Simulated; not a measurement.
# TeAs: a trial structure relaxed, part 2 of 2

Where does TeAs go from the start given, random cell with space group Ama2 (No. 40)?

DFT PBE, scalar-relativistic, plane waves, PAW.

### 3 Full relaxation

File input.yaml:

```yaml
crystal:
  lattice:
    - [3.7083054396, 0.0, 0.0]
    - [0.0, 2.3239217354, 3.5296429608]
    - [0.0, -2.3239217354, 3.5296429608]
  atoms:
    - { symbol: Te, position: [0.0, 0.7992842654, 0.7992842654] }
    - { symbol: As, position: [0.5, 0.0630837057, 0.0630837057] }
basis:
  ecutwfc: 420
kpoints:
  mp_grid: { grid: [16, 14, 14] }
hamiltonian:
  xc: pbe
scf:
  occupations: { method: gaussian, width: 0.1 }
output:
  forces: true
  stress: true
  eigenvalues: true
  write_density: true
  write_potential: true
  elf: true
  volumetric_format: npy
relax:
  adjacent_minimum: "off"
  f_tol: 0.01
  max_steps: 80
  cell: { stress_tol: 0.05 }
```

Launch:

```bash
> dft run input.yaml --threads 1 --pin off --max-ram 2560MiB --backend cpu --events-out ev --progress --plain --runs-dir out
```

Standard output:

```text
Warning: RAYON_NUM_THREADS=1 ignored (pool sized by the plan → 1); use --threads N
Engine: dft, x86_64-unknown-linux-gnu
Pseudopotentials: kind: paw
Pseudopotential: Te, paw, valence charge 16, recommended cutoff 420 eV (normal), Te.paw
Pseudopotential: As, paw, valence charge 15, recommended cutoff 420 eV (normal), As.paw
Functional definition: PBE
  parameter kappa = 0.804
  parameter beta = 0.06672455060314922
  exchange = pbe_x(kappa = kappa, mu = beta*pi^2/3)
  correlation = pbe_c(beta = beta)
Crystal: 2 atoms, lattice volume = 60.836 Å³
Basis set: ecut = 420 eV, 1173 PW (Γ), exchange–correlation on 50×60×60 points (8 copies of the dense FFT grid, shifted against one another)
Bands: 20, of which v1, the nominal top of the filled ones, is band 16 counted from 1 (15 counted from 0)
Symmetry: 4 space group operations
Space group: Amm2 (ITA 38), of the structure as read, at distance tolerance 3.9e-5 Å
k-points: 513 of 3136 (time reversal used)
Non-local potential: Te, projectors of the file, l = 0: 2, l = 1: 2, l = 2: 2, l = 3: 2
Non-local potential: As, projectors of the file, l = 0: 2, l = 1: 2, l = 2: 3, l = 3: 1
PAW form: soft (Blöchl's): semilocal exchange-correlation on the pseudo side does not see the compensation charge
PAW one-centre angular grid: Te, 590 points (default); XC on 64 Gauss nodes
PAW one-centre angular grid: As, 590 points (default); XC on 64 Gauss nodes
Initial density: superposition of atomic densities (neutral atoms: chi_scale 0, normalization atom), corrected by the library's trained network
Initial wavefunctions: pseudopotential atomic-orbital guess
Functional: x = pbe(κ = 0.804, μ = 0.2195149727645171), c = pbe(β = 0.06672455060314922)
SCF iter   1: F=—  HF=-11835.697771 eV  |F-HF|=—  |Δ(HF+E_count)|=         —  Δρ=1.59e-3  dr2=1.42e-3  ethr=1.77e-3  ⟨swp⟩=6.0  Hψ=52356  notcnv=0
preconditioner: auto → LDOS  [metal: Δε(μ)=0.004 eV  Ē_g=9.891 eV  σ=0.100 eV  W_gap=0.02  n_scr=16 (ndim 8)  ℏωp=15.8 eV  f_vac=0.070  D(μ)=0.96/eV (n_scr^D=4)  β→1.0]
SCF iter   2: F=—  HF=-11835.697733 eV  |F-HF|=—  |Δ(HF+E_count)|=   3.84e-5  Δρ=7.20e-4  dr2=3.07e-4  ethr=4.59e-6  ⟨swp⟩=2.0  Hψ=22349  notcnv=0  defer=1
SCF iter   3: F=—  HF=-11835.697629 eV  |F-HF|=—  |Δ(HF+E_count)|=   1.04e-4  Δρ=2.40e-4  dr2=4.30e-5  ethr=9.89e-7  ⟨swp⟩=2.0  Hψ=18074  notcnv=0  defer=1
SCF iter   4: F=—  HF=-11835.697602 eV  |F-HF|=—  |Δ(HF+E_count)|=   2.76e-5  Δρ=4.14e-5  dr2=1.09e-6  ethr=1.39e-7  ⟨swp⟩=2.0  Hψ=18071  notcnv=0  defer=1
SCF iter   5: F=—  HF=-11835.697602 eV  |F-HF|=—  |Δ(HF+E_count)|=   4.03e-7  Δρ=1.11e-5  dr2=1.01e-7  ethr=3.52e-9  ⟨swp⟩=2.0  Hψ=18106  notcnv=0  defer=1
SCF iter   6: F=-11835.697602 eV  HF=-11835.697602 eV  |F-HF|=1.81e-9  |Δ(HF+E_count)|=   7.08e-8  Δρ=3.39e-6  dr2=8.12e-9  ethr=3.23e-10  ⟨swp⟩=10.8  Hψ=69777  notcnv=0
SCF 1 converged in 6 iterations: F = -11835.697602 eV  dr2 = 8.12e-9
relax step   1: F+E_penalty+E_count = -11835.69760205 eV  Δ(F+E_penalty+E_count) = +0.000e0 eV  max|allowed force component| = 8.341e-3 eV/Å  Δτ_max = 0.0000 Å  P = +0.373 GPa  Ω = 60.836 Å³  (6 SCF iters, dr2 threshold 1.00e-7 eV, accepted)
Crystal: 2 atoms, lattice volume = 62.430 Å³
Basis set: ecut = 420 eV, 1231 PW (Γ), exchange–correlation on 50×60×60 points (8 copies of the dense FFT grid, shifted against one another)
Initial density: handed on by an earlier stage of this run
Initial wavefunctions: those handed on with the density
iter 1 solved again at ethr=2.16e-6 eV; its pass at ethr=3.10e-3 eV (dr2=6.70e-4 eV) is discarded
SCF iter   1: F=—  HF=-11835.700730 eV  |F-HF|=—  |Δ(HF+E_count)|=         —  Δρ=1.23e-3  dr2=7.45e-4  ethr=2.16e-6  ⟨swp⟩=2.5  Hψ=69835  notcnv=0
preconditioner: auto → LDOS  [metal: Δε(μ)=0.003 eV  Ē_g=9.822 eV  σ=0.100 eV  W_gap=0.01  n_scr=20 (ndim 8)  ℏωp=15.6 eV  f_vac=0.076  D(μ)=1.00/eV (n_scr^D=6)  β→1.0]
SCF iter   2: F=—  HF=-11835.700742 eV  |F-HF|=—  |Δ(HF+E_count)|=   1.21e-5  Δρ=3.47e-4  dr2=1.14e-4  ethr=2.16e-6  ⟨swp⟩=2.1  Hψ=13462  notcnv=0
SCF iter   3: F=—  HF=-11835.700706 eV  |F-HF|=—  |Δ(HF+E_count)|=   3.61e-5  Δρ=1.58e-4  dr2=2.44e-5  ethr=3.68e-7  ⟨swp⟩=2.0  Hψ=18237  notcnv=0
SCF iter   4: F=—  HF=-11835.700700 eV  |F-HF|=—  |Δ(HF+E_count)|=   5.79e-6  Δρ=4.29e-5  dr2=1.58e-6  ethr=7.87e-8  ⟨swp⟩=2.0  Hψ=18225  notcnv=0
SCF iter   5: F=-11835.700700 eV  HF=-11835.700700 eV  |F-HF|=6.72e-8  |Δ(HF+E_count)|=   1.64e-7  Δρ=1.36e-5  dr2=1.61e-7  ethr=6.45e-10  ⟨swp⟩=8.2  Hψ=78222  notcnv=0
SCF 2 converged in 5 iterations: F = -11835.700700 eV  dr2 = 1.61e-7
relax step   2: F+E_penalty+E_count = -11835.70069965 eV  Δ(F+E_penalty+E_count) = -3.098e-3 eV  max|allowed force component| = 2.011e-2 eV/Å  Δτ_max = 0.0256 Å  P = -0.289 GPa  Ω = 62.430 Å³  energy of the carried Pulay correction = -2.239e-4 eV  (5 SCF iters, dr2 threshold 2.00e-7 eV, accepted)
Crystal: 2 atoms, lattice volume = 61.916 Å³
Basis set: ecut = 420 eV, 1223 PW (Γ), exchange–correlation on 50×60×60 points (8 copies of the dense FFT grid, shifted against one another)
iter 1 solved again at ethr=3.02e-7 eV; its pass at ethr=3.10e-3 eV (dr2=9.36e-5 eV) is discarded
SCF iter   1: F=—  HF=-11835.703110 eV  |F-HF|=—  |Δ(HF+E_count)|=         —  Δρ=3.99e-4  dr2=7.63e-5  ethr=3.02e-7  ⟨swp⟩=2.9  Hψ=67920  notcnv=0
preconditioner: auto → LDOS  [metal: Δε(μ)=0.010 eV  Ē_g=9.842 eV  σ=0.100 eV  W_gap=0.06  n_scr=20 (ndim 8)  ℏωp=15.7 eV  f_vac=0.070  D(μ)=0.96/eV (n_scr^D=4)  β→1.0]
SCF iter   2: F=—  HF=-11835.703115 eV  |F-HF|=—  |Δ(HF+E_count)|=   5.45e-6  Δρ=1.47e-4  dr2=2.22e-5  ethr=2.46e-7  ⟨swp⟩=2.0  Hψ=18232  notcnv=0
SCF iter   3: F=—  HF=-11835.703109 eV  |F-HF|=—  |Δ(HF+E_count)|=   5.90e-6  Δρ=7.01e-5  dr2=3.91e-6  ethr=7.15e-8  ⟨swp⟩=2.0  Hψ=18234  notcnv=0
SCF iter   4: F=—  HF=-11835.703108 eV  |F-HF|=—  |Δ(HF+E_count)|=   1.06e-6  Δρ=1.65e-5  dr2=2.26e-7  ethr=1.26e-8  ⟨swp⟩=2.0  Hψ=18152  notcnv=0
SCF iter   5: F=-11835.703108 eV  HF=-11835.703108 eV  |F-HF|=5.46e-11  |Δ(HF+E_count)|=   7.16e-9  Δρ=4.56e-6  dr2=1.37e-8  ethr=6.45e-10  ⟨swp⟩=10.3  Hψ=72859  notcnv=0
SCF 3 converged in 5 iterations: F = -11835.703108 eV  dr2 = 1.37e-8
relax step   3: F+E_penalty+E_count = -11835.70310801 eV  Δ(F+E_penalty+E_count) = -2.408e-3 eV  max|allowed force component| = 1.660e-3 eV/Å  Δτ_max = 0.0030 Å  P = -0.136 GPa  Ω = 61.916 Å³  energy of the carried Pulay correction = -1.570e-4 eV  (5 SCF iters, dr2 threshold 2.00e-7 eV, accepted)
Crystal: 2 atoms, lattice volume = 60.899 Å³
Basis set: ecut = 420 eV, 1211 PW (Γ), exchange–correlation on 50×60×60 points (8 copies of the dense FFT grid, shifted against one another)
iter 1 solved again at ethr=5.14e-7 eV; its pass at ethr=3.10e-3 eV (dr2=1.59e-4 eV) is discarded
SCF iter   1: F=—  HF=-11835.705800 eV  |F-HF|=—  |Δ(HF+E_count)|=         —  Δρ=5.60e-4  dr2=1.61e-4  ethr=5.14e-7  ⟨swp⟩=2.1  Hψ=70030  notcnv=0
preconditioner: auto → LDOS  [metal: Δε(μ)=0.011 eV  Ē_g=9.874 eV  σ=0.100 eV  W_gap=0.06  n_scr=20 (ndim 8)  ℏωp=15.8 eV  f_vac=0.060  D(μ)=0.91/eV (n_scr^D=4)  β→1.0]
SCF iter   2: F=—  HF=-11835.705821 eV  |F-HF|=—  |Δ(HF+E_count)|=   2.10e-5  Δρ=1.63e-4  dr2=1.64e-5  ethr=5.14e-7  ⟨swp⟩=2.0  Hψ=17679  notcnv=0
SCF iter   3: F=—  HF=-11835.705825 eV  |F-HF|=—  |Δ(HF+E_count)|=   4.46e-6  Δρ=1.32e-4  dr2=1.21e-5  ethr=5.29e-8  ⟨swp⟩=2.0  Hψ=18235  notcnv=0
SCF iter   4: F=-11835.705821 eV  HF=-11835.705820 eV  |F-HF|=8.06e-8  |Δ(HF+E_count)|=   4.66e-6  Δρ=1.79e-5  dr2=1.91e-7  ethr=6.45e-10  ⟨swp⟩=9.4  Hψ=85801  notcnv=0
SCF 4 converged in 4 iterations: F = -11835.705821 eV  dr2 = 1.91e-7
relax step   4: F+E_penalty+E_count = -11835.70582054 eV  Δ(F+E_penalty+E_count) = -2.713e-3 eV  max|allowed force component| = 6.449e-3 eV/Å  Δτ_max = 0.0067 Å  P = +0.057 GPa  Ω = 60.899 Å³  energy of the carried Pulay correction = -2.466e-5 eV  (4 SCF iters, dr2 threshold 2.00e-7 eV, accepted)
Crystal: 2 atoms, lattice volume = 59.600 Å³
Basis set: ecut = 420 eV, 1175 PW (Γ), exchange–correlation on 50×60×60 points (8 copies of the dense FFT grid, shifted against one another)
iter 1 solved again at ethr=1.86e-6 eV; its pass at ethr=3.10e-3 eV (dr2=5.75e-4 eV) is discarded
SCF iter   1: F=—  HF=-11835.707546 eV  |F-HF|=—  |Δ(HF+E_count)|=         —  Δρ=8.90e-4  dr2=5.95e-4  ethr=1.86e-6  ⟨swp⟩=2.1  Hψ=72291  notcnv=0
preconditioner: auto → LDOS  [metal: Δε(μ)=0.016 eV  Ē_g=9.898 eV  σ=0.100 eV  W_gap=0.09  n_scr=20 (ndim 8)  ℏωp=16.0 eV  f_vac=0.045  D(μ)=1.03/eV (n_scr^D=8)  β→1.0]
SCF iter   2: F=—  HF=-11835.707520 eV  |F-HF|=—  |Δ(HF+E_count)|=   2.53e-5  Δρ=2.70e-4  dr2=3.51e-5  ethr=1.86e-6  ⟨swp⟩=2.0  Hψ=12880  notcnv=0
SCF iter   3: F=—  HF=-11835.707525 eV  |F-HF|=—  |Δ(HF+E_count)|=   4.91e-6  Δρ=1.48e-4  dr2=1.80e-5  ethr=1.13e-7  ⟨swp⟩=2.0  Hψ=18233  notcnv=0
SCF iter   4: F=—  HF=-11835.707516 eV  |F-HF|=—  |Δ(HF+E_count)|=   8.60e-6  Δρ=3.41e-5  dr2=6.93e-7  ethr=5.81e-8  ⟨swp⟩=2.0  Hψ=18228  notcnv=0
SCF iter   5: F=-11835.707517 eV  HF=-11835.707517 eV  |F-HF|=3.26e-8  |Δ(HF+E_count)|=   1.64e-7  Δρ=6.78e-6  dr2=2.14e-8  ethr=6.45e-10  ⟨swp⟩=11.9  Hψ=88376  notcnv=0
SCF 5 converged in 5 iterations: F = -11835.707517 eV  dr2 = 2.14e-8
relax step   5: F+E_penalty+E_count = -11835.70751668 eV  Δ(F+E_penalty+E_count) = -1.696e-3 eV  max|allowed force component| = 2.470e-2 eV/Å  Δτ_max = 0.0076 Å  P = +0.082 GPa  Ω = 59.600 Å³  energy of the carried Pulay correction = +1.458e-4 eV  (5 SCF iters, dr2 threshold 2.00e-7 eV, accepted)
Crystal: 2 atoms, lattice volume = 59.897 Å³
Basis set: ecut = 420 eV, 1187 PW (Γ), exchange–correlation on 50×60×60 points (8 copies of the dense FFT grid, shifted against one another)
iter 1 solved again at ethr=1.01e-7 eV; its pass at ethr=3.10e-3 eV (dr2=3.12e-5 eV) is discarded
SCF iter   1: F=—  HF=-11835.707724 eV  |F-HF|=—  |Δ(HF+E_count)|=         —  Δρ=2.12e-4  dr2=2.20e-5  ethr=1.01e-7  ⟨swp⟩=3.0  Hψ=68040  notcnv=0
preconditioner: auto → LDOS  [metal: Δε(μ)=0.019 eV  Ē_g=9.893 eV  σ=0.100 eV  W_gap=0.11  n_scr=20 (ndim 8)  ℏωp=15.9 eV  f_vac=0.044  D(μ)=1.02/eV (n_scr^D=8)  β→1.0]
SCF iter   2: F=—  HF=-11835.707710 eV  |F-HF|=—  |Δ(HF+E_count)|=   1.43e-5  Δρ=8.44e-5  dr2=6.99e-6  ethr=7.09e-8  ⟨swp⟩=2.1  Hψ=18140  notcnv=0
SCF iter   3: F=—  HF=-11835.707707 eV  |F-HF|=—  |Δ(HF+E_count)|=   2.24e-6  Δρ=3.25e-5  dr2=7.89e-7  ethr=2.25e-8  ⟨swp⟩=2.0  Hψ=18232  notcnv=0
SCF iter   4: F=-11835.707707 eV  HF=-11835.707707 eV  |F-HF|=5.75e-9  |Δ(HF+E_count)|=   1.90e-7  Δρ=7.49e-6  dr2=3.39e-8  ethr=5.11e-10  ⟨swp⟩=11.0  Hψ=86020  notcnv=0
SCF 6 converged in 4 iterations: F = -11835.707707 eV  dr2 = 3.39e-8
relax step   6: F+E_penalty+E_count = -11835.70770721 eV  Δ(F+E_penalty+E_count) = -1.905e-4 eV  max|allowed force component| = 6.945e-3 eV/Å  Δτ_max = 0.0027 Å  P = +0.044 GPa  Ω = 59.897 Å³  energy of the carried Pulay correction = +1.045e-4 eV  (4 SCF iters, dr2 threshold 1.58e-7 eV, accepted)
Crystal: 2 atoms, lattice volume = 59.925 Å³
iter 1 solved again at ethr=9.05e-9 eV; its pass at ethr=3.10e-3 eV (dr2=2.81e-6 eV) is discarded
SCF iter   1: F=—  HF=-11835.707729 eV  |F-HF|=—  |Δ(HF+E_count)|=         —  Δρ=5.14e-5  dr2=2.68e-6  ethr=9.05e-9  ⟨swp⟩=3.0  Hψ=66974  notcnv=0
preconditioner: auto → LDOS  [metal: Δε(μ)=0.017 eV  Ē_g=9.888 eV  σ=0.100 eV  W_gap=0.10  n_scr=20 (ndim 8)  ℏωp=15.9 eV  f_vac=0.044  D(μ)=1.03/eV (n_scr^D=8)  β→1.0]
SCF iter   2: F=—  HF=-11835.707716 eV  |F-HF|=—  |Δ(HF+E_count)|=   1.30e-5  Δρ=1.85e-5  dr2=2.57e-7  ethr=8.64e-9  ⟨swp⟩=2.0  Hψ=12737  notcnv=0
SCF iter   3: F=—  HF=-11835.707716 eV  |F-HF|=—  |Δ(HF+E_count)|=   3.81e-8  Δρ=5.78e-6  dr2=4.91e-8  ethr=8.29e-10  ⟨swp⟩=2.0  Hψ=15673  notcnv=0
SCF iter   4: F=-11835.707716 eV  HF=-11835.707716 eV  |F-HF|=2.94e-9  |Δ(HF+E_count)|=   2.07e-8  Δρ=2.05e-6  dr2=4.85e-9  ethr=7.11e-11  ⟨swp⟩=9.0  Hψ=68185  notcnv=0
SCF 7 converged in 4 iterations: F = -11835.707716 eV  dr2 = 4.85e-9
relax step   7: F+E_penalty+E_count = -11835.70771567 eV  Δ(F+E_penalty+E_count) = -8.458e-6 eV  max|allowed force component| = 2.629e-3 eV/Å  Δτ_max = 0.0005 Å  P = -0.012 GPa  Ω = 59.925 Å³  energy of the carried Pulay correction = +1.003e-4 eV  (4 SCF iters, dr2 threshold 2.20e-8 eV, accepted)
Basis set: ecut = 420 eV, 1187 PW (Γ), exchange–correlation on 54×60×60 points (8 copies of the dense FFT grid, shifted against one another)
Initial wavefunctions: pseudopotential atomic-orbital guess (no wavefunctions were taken with the density)
iter 1 solved again at ethr=1.36e-7 eV; its pass at ethr=3.10e-3 eV (dr2=4.22e-5 eV) is discarded
SCF iter   1: F=—  HF=-11835.707388 eV  |F-HF|=—  |Δ(HF+E_count)|=         —  Δρ=1.84e-4  dr2=5.43e-7  ethr=1.36e-7  ⟨swp⟩=3.0  Hψ=77535  notcnv=0
preconditioner: auto → LDOS  [metal: Δε(μ)=0.017 eV  Ē_g=9.889 eV  σ=0.100 eV  W_gap=0.10  n_scr=20 (ndim 8)  ℏωp=15.9 eV  f_vac=0.044  D(μ)=1.03/eV (n_scr^D=8)  β→1.0]
SCF iter   2: F=—  HF=-11835.707711 eV  |F-HF|=—  |Δ(HF+E_count)|=   3.23e-4  Δρ=4.65e-6  dr2=1.66e-8  ethr=1.75e-9  ⟨swp⟩=2.1  Hψ=15679  notcnv=0
SCF iter   3: F=—  HF=-11835.707711 eV  |F-HF|=—  |Δ(HF+E_count)|=   4.15e-9  Δρ=2.45e-6  dr2=4.31e-9  ethr=5.35e-11  ⟨swp⟩=2.0  Hψ=18262  notcnv=0
SCF iter   4: F=—  HF=-11835.707711 eV  |F-HF|=—  |Δ(HF+E_count)|=   3.35e-9  Δρ=7.91e-7  dr2=3.83e-10  ethr=1.39e-11  ⟨swp⟩=2.0  Hψ=15664  notcnv=0
SCF iter   5: F=—  HF=-11835.707711 eV  |F-HF|=—  |Δ(HF+E_count)|=  3.20e-10  Δρ=2.53e-7  dr2=5.05e-11  ethr=1.24e-12  ⟨swp⟩=2.0  Hψ=16764  notcnv=0
SCF iter   6: F=-11835.707711 eV  HF=-11835.707711 eV  |F-HF|=1.82e-12  |Δ(HF+E_count)|=  1.82e-12  Δρ=5.28e-8  dr2=2.22e-12  ethr=1.00e-12  ⟨swp⟩=6.7  Hψ=44348  notcnv=0
SCF 8 converged in 6 iterations: F = -11835.707711 eV  dr2 = 2.22e-12
relax step   8: F+E_penalty+E_count = -11835.70771139 eV  Δ(F+E_penalty+E_count) = +4.277e-6 eV  max|allowed force component| = 2.639e-3 eV/Å  Δτ_max = 0.0000 Å  P = -0.014 GPa  Ω = 59.925 Å³  stress off target by 1.95e-2 GPa  SCF on the basis re-selected at this cell (its energy is not comparable with the rows above)  (6 SCF iters)
basis re-selected at this cell: Δ(F+E_penalty+E_count) = +4.277e-6 eV, ΔP = -0.002 GPa vs the last step (what re-selecting the basis moved, of the pressure what is left beyond the Pulay correction that the steps carried, after the strain that the cell walked since its last selection, with what the two solves' SCF thresholds leave and, on support functions, any second-order correction that the steps lacked; it is no measure of the basis error at this ecutwfc). The dense FFT grid was sized anew with the basis: this SCF ran on 27×30×30 points, the steps before it on 25×30×30, so part of this shift can come from that change (see relax.cell in the input reference). This SCF's stress stands 1.95e-2 GPa from its target on what of the cell is left free (relax.cell.stress_tol is 5.00e-2 GPa) and its largest allowed force component is 2.64e-3 eV/Å (relax.f_tol is 1.00e-2 eV/Å): within both
SCF converged after 6 iterations
Free energy (F): -11835.707711 eV
Harris-Foulkes:  -11835.707711 eV  (|F-HF|=1.82e-12)
Internal energy: -11835.702569 eV  (E = F + TS)
E sigma→0 (E₀):  -11835.705140 eV
Entropy (-TS):   -0.005143 eV (-2.571 meV/atom)
Fermi energy:    8.264438 eV
--- Per-component energies (eV) ---
  E_band       = -537.151708
  E_kinetic    = 281.359591
  E_local      = -3205.323683  (includes V_loc(G=0)·N_el)
  E_nonlocal   = -981.311153
  E_hartree    = 1848.183251
  E_xc         = -202.527306
  E_vxc        = -181.953813  (∫ρ·V_xc dr)
  E_paw        = -6496.495137  (= ΣΔE_a)
  E_vpaw       = -146.288969  (= ΣTr[D̂ρ^β])
  E_aug_tail   = -0.000189  (compensation charges beyond the density's cutoff)
  E_ewald      = -3079.587943
  E_smearing   = -0.005143  (= −TS)
  E_closure    = 0.000000  (closes the sum)
  Σ components = -11835.707711   (vs F -11835.707711, Δ=0.00e0)
--- Forces (eV/Å), atoms counted from 1 ---
  atom   1  Te    -0.00000000     0.00000000     0.00263929
  atom   2  As     0.00000000     0.00000000    -0.00263917
  max |Σ_I F_I| component: 1.18e-7 eV/Å
--- Stress (GPa, compression-positive) ---
       -0.019509      -0.000000      -0.000000
       -0.000000      -0.010598      -0.000000
       -0.000000      -0.000000      -0.012516
  P = ⅓ Tr σ = -0.0142 GPa (-0.142 kbar)
--- Band table (eV; the first three rows and the last of 513) ---
  k-point 0: bands = ["-29.0274", "-29.0258", "-28.9352", "-28.9163", "-28.9048", "-27.6313", "-27.6297", "-27.5693", "-27.5546", "-27.5428", "-5.5091", "0.8340", "5.1706", "5.4346", "7.0479", "7.6935", "10.2130", "12.5233", "12.7506", "13.5819"]
  k-point 1: bands = ["-29.0274", "-29.0257", "-28.9352", "-28.9163", "-28.9047", "-27.6313", "-27.6297", "-27.5693", "-27.5546", "-27.5428", "-5.4795", "0.7539", "5.1325", "5.4638", "6.8917", "7.8000", "10.3073", "12.4237", "12.7186", "13.9103"]
  k-point 2: bands = ["-29.0274", "-29.0256", "-28.9353", "-28.9162", "-28.9046", "-27.6313", "-27.6298", "-27.5693", "-27.5545", "-27.5428", "-5.3937", "0.5296", "5.0375", "5.5485", "6.5481", "8.0333", "10.5282", "12.1520", "12.8178", "14.6130"]
  k-point 512: bands = ["-29.0274", "-29.0153", "-28.9376", "-28.9145", "-28.9039", "-27.6359", "-27.6297", "-27.5700", "-27.5540", "-27.5413", "-2.5925", "-2.0543", "2.7781", "2.7958", "7.0408", "7.6318", "11.2285", "11.3555", "16.1125", "16.6590"]
--- Relaxed structure (7 steps of the walk, 7 accepted, 1 SCFs on fresh bases) ---
  F+E_penalty+E_count = -11835.70771139 eV   max|allowed force component| = 2.639e-3 eV/Å   (the final SCF, on the basis selected at the relaxed cell)
  cell:  # Å, volume = 59.9250 Å³
    - [3.743149145003863, 0.0, 0.0]
    - [0.0, 2.167410491200329, 3.693176844038754]
    - [0.0, -2.167410491200329, 3.693176844038754]
  atoms:
    - { symbol: Te, position: [0.0, 0.8056737746532201, 0.8056737746532201] }
    - { symbol: As, position: [0.49999999999999994, 0.05669419644677986, 0.05669419644677986] }
```

Run time: 6.6 min. Hardware: 1 thread of Intel Xeon Platinum 8488C (Sapphire Rapids), shared host; peak memory 0.92 GiB.

Relaxation path:

```csv
step,energy from step 1 (eV/cell),largest force component (eV/Å),pressure (GPa),volume (Å³)
1,0.0000,0.0083,0.37,60.84
2,-0.0031,0.0201,-0.29,62.43
3,-0.0055,0.0017,-0.14,61.92
4,-0.0082,0.0064,0.06,60.90
5,-0.0099,0.0247,0.08,59.60
6,-0.0101,0.0069,0.04,59.90
7,-0.0101,0.0026,-0.01,59.93
8,-0.0101,0.0026,-0.01,59.93
```

Step 1 is the start. Step 8 repeats the geometry before it on a plane-wave basis chosen anew for that cell, so its energy need not be comparable with the rows above.

Lengths and angles in the start's conventional setting:

|  | before | after | change |
| --- | --- | --- | --- |
| a (Å) | 3.708 | 3.743 | +0.9 % |
| b (Å) | 4.648 | 4.335 | -6.7 % |
| c (Å) | 7.059 | 7.386 | +4.6 % |
| volume (Å³/atom) | 30.42 | 29.96 | -1.5 % |
| shortest distance (Å) | 2.628 | 2.634 | +0.3 % |
| space group (0.01 Å) | Amm2 | Amm2 | same |

The run keeps the 4 symmetry operations of the start, so it could not have lowered the symmetry.

The maps below are laid out on this run's own conventional cell (a, b, c = 3.743, 4.335, 7.386 Å).

Density in a lattice plane of the grid's cell (edges 3.74 and 7.39 Å, at 0.000 of the third edge), which holds Te and As.

Values in e/Å³, 12 rows by 6 columns:
```
 1.18  0.63  0.43  0.40  0.43  0.63
14.65  3.01  0.32  0.14  0.32  3.01
 9.07  1.85  0.22  0.07  0.22  1.85
 0.56  0.32  0.10  0.05  0.10  0.32
 0.08  0.06  0.04  0.04  0.04  0.06
 0.02  0.02  0.02  0.03  0.02  0.02
 0.02  0.02  0.02  0.02  0.02  0.02
 0.04  0.03  0.02  0.02  0.02  0.03
 0.04  0.05  0.08  0.12  0.08  0.05
 0.04  0.10  0.41  1.01  0.41  0.10
 0.07  0.20  2.48 25.17  2.48  0.20
 0.20  0.31  1.34  9.90  1.34  0.31
```
Columns run along the first of these edges and rows up along the second, over one cell in 6 and 12 even steps from the bottom left corner. Atoms in the plane (fractional): Te at (0.00, 0.81), As at (0.50, 0.06).

ELF in the same plane.

Ten even steps from ' ' (0.02) to '@' (0.73):
```
++**%%@@%%##**##%%@@%%**
--==**%%%%**++**%%%%**==
    ==**##==--==##**==  
    --****--..--****--  
  ::++****::  ::****++::
****####++..  ..++####**
%%%%%%**::      ::**%%%%
****==::          ::==**
..                      
                        
                        
                        
                        
            ..          
      ..--++**++--..    
    ..==%%@@@@@@%%==..  
    --##@@@@@@@@@@##--  
  ..++%%%%++==++%%%%++..
..::**%%**--++--**%%**::
==++##%%##==--==##%%##++
```
Columns run along the first of these edges and rows up along the second, over one cell in 12 and 20 even steps from the bottom left corner. Atoms in the plane (fractional): Te at (0.00, 0.81), As at (0.50, 0.06).

Both are smooth fields of the valence electrons: close to the nuclei they are not physical.

The highest ELF values outside the cores: 0.77 beside As, off the lines to its neighbours, 1.0 Å from As; 0.74 beside Te, off the lines to its neighbours, 1.4 Å from Te; 0.69 on the As–Te line, 1.2 Å from As.

### 4 Results

This closing draws on all 2 parts. Changes of volume or cell count from the first structure of part 1.

Formation energies count from the elements, computed with the same settings in runs not shown here.

```
                          quantity                                                                      value
               cell (conventional)  a = 3.743 Å, b = 4.335 Å, c = 7.386 Å, α = 90.00°, β = 90.00°, γ = 90.00°
                       space group                                                              Amm2 (No. 38)
                            volume                                                              29.96 Å³/atom
                   gap on the mesh                                                               none (metal)
formation energy from the elements                                                             +0.195 eV/atom
```

In words: The structure ended in another space group than at the start: Ama2 to Amm2. The formation energy of +0.19 eV/atom is positive, so the elements lie lower than this structure; another structure of the compound can lie lower. The runs treat Te without spin-orbit coupling.
